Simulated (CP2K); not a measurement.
# C4H9In (InMe2(vinyl)), step by step, part 2 of 2

CP2K 2026.2. The steps go on from the part before.

## Step 4: The doublet anion: a geometry optimisation at PM6 (run 3)

molecule.xyz

```xyz
14

In     8.175311     9.525595     8.015601
C     10.309399     9.524641     8.021473
H     10.657895     9.864410     7.054894
H     10.670383     8.522945     8.212030
H     10.661989    10.197259     8.791979
C      7.124067    11.382945     8.030684
H      7.330704    11.905781     7.105927
H      7.468812    11.975916     8.867474
H      6.062118    11.198858     8.121637
C      7.108084     7.683909     8.049035
C      6.763546     7.013603     6.963404
H      6.886957     7.367656     9.055839
H      6.987778     7.334370     5.956435
H      6.221916     6.075880     6.990547
```

calc.inp

```
&global
    project_name calc
    run_type GEO_OPT
    print_level LOW
&end

&force_eval
    method Quickstep
    &dft
        charge -1
        multiplicity 2
        lsd T
        ! Quickstep
        &qs
            method PM6
            eps_default 1.0E-10
            &se
                &coulomb
                    cutoff [angstrom] 50
                    rc_range [angstrom] 0
                &end
                &exchange
                    cutoff [angstrom] 50
                    rc_range [angstrom] 0
                &end
            &end
        &end
        &poisson
            periodic NONE
            poisson_solver ANALYTIC
        &end
        ! self-consistent field
        &scf
            scf_guess ATOMIC
            eps_scf 1.0E-07
            max_scf 50
            &ot
                minimizer DIIS
                preconditioner FULL_SINGLE_INVERSE
            &end
            &outer_scf
                eps_scf 1.0E-07
                max_scf 10
            &end
        &end
        ! extra output
        &print
            &moments
                periodic F
                reference COM
                max_moment 1
            &end
            &mulliken OFF
            &end
            &hirshfeld OFF
            &end
        &end
    &end
    ! structure
    &subsys
        ! box in angstrom
        &cell
            abc 16.6 17.9 15.1
            periodic NONE
        &end
        &topology
            coord_file_name molecule.xyz
            coord_file_format XYZ
            &center_coordinates
            &end
        &end
    &end
&end

&motion
    &geo_opt
        optimizer LBFGS
        max_iter 100
        max_force 4.5E-04
        rms_force 3.0E-04
    &end
    &print
        &trajectory
            &each
                geo_opt 1
            &end
        &end
        &forces ON
            &each
                geo_opt 1
            &end
        &end
        &restart OFF
        &end
        &restart_history OFF
        &end
    &end
&end
```

On the command line:

```bash
$ OMP_NUM_THREADS=1 cp2k.psmp -i calc.inp > calc.out 2>&1
```

Standard output:

```text
CP2K| version string:                                       CP2K version 2026.2
[...]
 GLOBAL| Method name                                                        CP2K
[...]
 GLOBAL| Run type                                                        GEO_OPT
[...]
                             - Atoms:                                         14
[...]
                             - Spherical basis functions:                     29
[...]
 Number of electrons:                                                         15
[...]
     1 OT DIIS     0.80E-01    0.0     0.13710094       -17.7141784431 -1.77E+01
[...]
  *** SCF run converged in    16 steps ***
[...]
 ENERGY| Total FORCE_EVAL ( QS ) energy [hartree]            -24.411876907754021
[...]
 OPT| Step number                                                              1
[...]
 OPT| Total energy [hartree]                                      -24.4318208263
[...]
 OPT| Step number                                                             34
[...]
 OPT| Total energy [hartree]                                      -24.4696545092
[...]
 OPT| Step number                                                             35
[...]
 OPT| Total energy [hartree]                                      -24.4696556425
[...]
 ***                    GEOMETRY OPTIMIZATION COMPLETED                      ***
[...]
    17 OT DIIS     0.80E-01    0.0     0.00000005       -24.4696556425 -7.74E-12
  *** SCF run converged in    17 steps ***
  Core-core repulsion energy [eV]:                           1755.26681191893954
  Core Hamiltonian energy [eV]:                             -1086.08537953256837
  Two-electron integral energy [eV]:                        -2670.06924982510100
  Electronic energy [eV]:                                   -2421.12000444511887
  Total energy [eV]:                                         -665.85319252617933
  Atomic reference energy [eV]:                               667.12668701261771
  Heat of formation [kcal/mol]:                                29.36748284495167
[...]
 SE_DIPOLE| Moment [Debye]         -0.10498568      -0.21795119       1.33175074
 SE_DIPOLE| Derivative [a.u.]       0.00000000       0.00000000       0.00000000
 ENERGY| Total FORCE_EVAL ( QS ) energy [hartree]            -24.469655642513345
[...]
```

Wall time 17 s (1 thread of Intel Xeon 6975P-C (Granite Rapids), shared host); peak memory 0.18 GiB.

Step by step:

```csv
step,energy from the first frame kept (eV),largest force (eV/Å)
1,0.0000,2.1588
3,-0.3567,1.0339
5,-0.4734,0.7335
7,-0.5925,0.5982
9,-0.7361,1.1528
11,-0.8210,0.4765
13,-0.9018,0.9742
15,-0.9611,0.9289
17,-0.9861,0.2445
19,-1.0001,0.1554
21,-1.0139,0.5082
23,-1.0215,0.1261
25,-1.0255,0.1962
27,-1.0272,0.0595
29,-1.0285,0.0586
31,-1.0293,0.0267
33,-1.0294,0.0293
35,-1.0295,0.0221
36,-1.0295,0.0221
```

After the run. Bond lengths: In1–C2 2.201 Å, In1–C6 2.201 Å, In1–C10 2.189 Å, C10–C11 1.324 Å, C2–H3 1.069 Å, C2–H4 1.070 Å, C2–H5 1.070 Å, C6–H7 1.069 Å, C6–H8 1.070 Å, C6–H9 1.070 Å, C10–H12 1.075 Å, C11–H13 1.077 Å, C11–H14 1.077 Å. Some angles: C2–In1–C6 105.2°, C2–In1–C10 102.9°, C6–In1–C10 103.1°, In1–C10–C11 125.7°, In1–C2–H3 107.0°, In1–C2–H4 106.4°, In1–C2–H5 106.5°, In1–C6–H7 107.0°, In1–C6–H8 106.4°, In1–C6–H9 106.5°.

## Step 5: Energy and forces at PM6 (run 4)

molecule.xyz

```xyz
14

In     8.197264     9.607664     7.086395
C     10.153097     9.484720     8.087869
H     10.888727     9.798419     7.378059
H     10.281091     8.462325     8.377912
H     10.103837    10.139916     8.932319
C      7.131221    11.244059     8.101367
H      7.132639    12.079284     7.433609
H      7.674631    11.448047     9.000225
H      6.142509    10.886071     8.300879
C      7.164709     7.818586     7.810560
C      6.653640     6.861516     7.051507
H      7.123199     7.807879     8.884567
H      6.703059     6.885987     5.976111
H      6.151829     5.986722     7.429662
```

molecule.inp

```
&GLOBAL
   PROJECT molecule
   RUN_TYPE ENERGY_FORCE
   PRINT_LEVEL MEDIUM
&END GLOBAL
&FORCE_EVAL
   METHOD QS
   &DFT
      &QS
         METHOD PM6
         EPS_DEFAULT 1.0E-10
         &SE
            &COULOMB
               CUTOFF [angstrom] 50
               RC_RANGE [angstrom] 0
            &END COULOMB
            &EXCHANGE
               CUTOFF [angstrom] 50
               RC_RANGE [angstrom] 0
            &END EXCHANGE
         &END SE
      &END QS
      ! cluster boundary conditions
      &POISSON
         PERIODIC NONE
         POISSON_SOLVER ANALYTIC
      &END POISSON
      &SCF
         SCF_GUESS ATOMIC
         EPS_SCF 1.0E-07
         MAX_SCF 100
         ADDED_MOS 2
         &DIAGONALIZATION
            ALGORITHM STANDARD
         &END DIAGONALIZATION
         &MIXING
            METHOD DIRECT_P_MIXING
            ALPHA 0.4
         &END MIXING
      &END SCF
      &PRINT
         &MOMENTS
            PERIODIC F
            REFERENCE COM
            MAX_MOMENT 1
         &END MOMENTS
         &MO ON
            ENERGIES T
            OCCUPATION_NUMBERS T
            NDIGITS 6
            &EACH
               QS_SCF 0
            &END EACH
            ADD_LAST NUMERIC
         &END MO
         &HIRSHFELD OFF
         &END HIRSHFELD
      &END PRINT
   &END DFT
   &SUBSYS
      &CELL
         ABC 16.7 18.1 15
         PERIODIC NONE
      &END CELL
      &TOPOLOGY
         COORD_FILE_NAME molecule.xyz
         COORD_FILE_FORMAT XYZ
         &CENTER_COORDINATES
         &END CENTER_COORDINATES
      &END TOPOLOGY
   &END SUBSYS
   &PRINT
      &FORCES ON
      &END FORCES
   &END PRINT
&END FORCE_EVAL
```

On the command line:

```bash
$ OMP_NUM_THREADS=1 cp2k.psmp molecule.inp > molecule.out
```

Standard output:

```text
CP2K| version string:                                       CP2K version 2026.2
[...]
 GLOBAL| Method name                                                        CP2K
[...]
 GLOBAL| Run type                                                   ENERGY_FORCE
[...]
                             - Atoms:                                         14
[...]
                             - Spherical basis functions:                     29
[...]
 Number of electrons:                                                         28
[...]
     1 P_Mix/Diag. 0.40E+00    0.0     0.80229172       -16.1673889656 -1.62E+01
[...]
    22 DIIS/Diag.  0.80E-07    0.0     0.00000008       -24.3904801208 -1.42E-13
  *** SCF run converged in    22 steps ***
  Core-core repulsion energy [eV]:                           1755.26677529080303
  Core Hamiltonian energy [eV]:                             -1056.21041416122512
  Two-electron integral energy [eV]:                        -2725.51015628741834
  Electronic energy [eV]:                                   -2418.96549230493429
  Total energy [eV]:                                         -663.69871701413115
  Atomic reference energy [eV]:                               667.12668701261771
  Heat of formation [kcal/mol]:                                79.05087237959869
[...]
 ENERGY| Total FORCE_EVAL ( QS ) energy [hartree]            -24.390480120849219
 FORCES| Atomic forces [hartree/bohr]
 FORCES|   Atom     x               y               z               |f|
 FORCES|      1 -5.43312291E-03 -9.88703309E-03  6.84273991E-02   6.93511442E-02
 FORCES|      2 -8.67358956E-03  2.60704238E-03 -2.67126860E-02   2.82063010E-02
 FORCES|      3  7.58869731E-03  8.29664933E-04  3.29970494E-04   7.64104386E-03
 FORCES|      4  6.25962352E-04 -3.68011966E-03  1.35343713E-03   3.97075580E-03
 FORCES|      5 -1.92472247E-03  2.59024202E-03  2.46271555E-03   4.05941846E-03
 FORCES|      6  6.27144607E-03 -6.16971862E-03 -2.69733677E-02   2.83717998E-02
 FORCES|      7 -2.63102790E-03  7.05445230E-03  4.73797968E-04   7.54401018E-03
 FORCES|      8  3.22493245E-03 -1.01938623E-03  2.53612774E-03   4.22744385E-03
 FORCES|      9 -3.85284987E-03 -7.88864958E-04  1.26539719E-03   4.13134240E-03
 FORCES|     10 -7.70180815E-04 -1.36924760E-03 -2.26324824E-02   2.26869407E-02
 FORCES|     11  3.88264791E-03  6.87845410E-03 -1.47742785E-04   7.89999453E-03
 FORCES|     12  3.46579175E-03  6.14729538E-03  2.08851444E-04   7.06006883E-03
 FORCES|     13 -9.41797886E-04 -1.72347585E-03 -1.88636914E-03   2.72318578E-03
[...]
```

Run time: 0.98 s. Hardware: 1 thread of Intel Xeon 6975P-C (Granite Rapids), shared host; peak memory 0.19 GiB.

## Step 6: Outcome

What follows sums up all 2 parts.

```
                                                              quantity          value
                                   run 1, PM6: total energy at the end   -24.43608 Eh
                                             run 1, PM6: dipole moment         0.14 D
                                         run 1, PM6: heat of formation  50.4 kcal/mol
                                    doublet anion, run 2: total energy   -24.41188 Eh
       doublet anion, run 2: heat of formation at this unrelaxed shape  65.6 kcal/mol
                        doublet anion, run 2: largest force on an atom     3.664 eV/Å
                         doublet anion, run 3: total energy at the end   -24.46966 Eh
                               doublet anion, run 3: heat of formation  29.4 kcal/mol
                                              run 4, PM6: total energy   -24.39048 Eh
                                             run 4, PM6: dipole moment         1.78 D
                                               run 4, PM6: HOMO energy       -9.88 eV
                                               run 4, PM6: LUMO energy       -0.61 eV
                                             run 4, PM6: HOMO–LUMO gap        9.28 eV
                 run 4, PM6: heat of formation at this unrelaxed shape  79.1 kcal/mol
                                  run 4, PM6: largest force on an atom     3.566 eV/Å
adiabatic electron affinity (to the doublet anion, no zero-point term)       0.914 eV
```

In words: The adiabatic electron affinity (to the doublet anion, no zero-point term) is 0.91 eV (21.1 kcal/mol). The largest force (run 4, PM6) is 3.57 eV/Å: the shape isn't a stationary point for this species at this level. The optimisation (run 1, PM6) took 19 steps. The optimisation (doublet anion, run 3) took 35 steps.
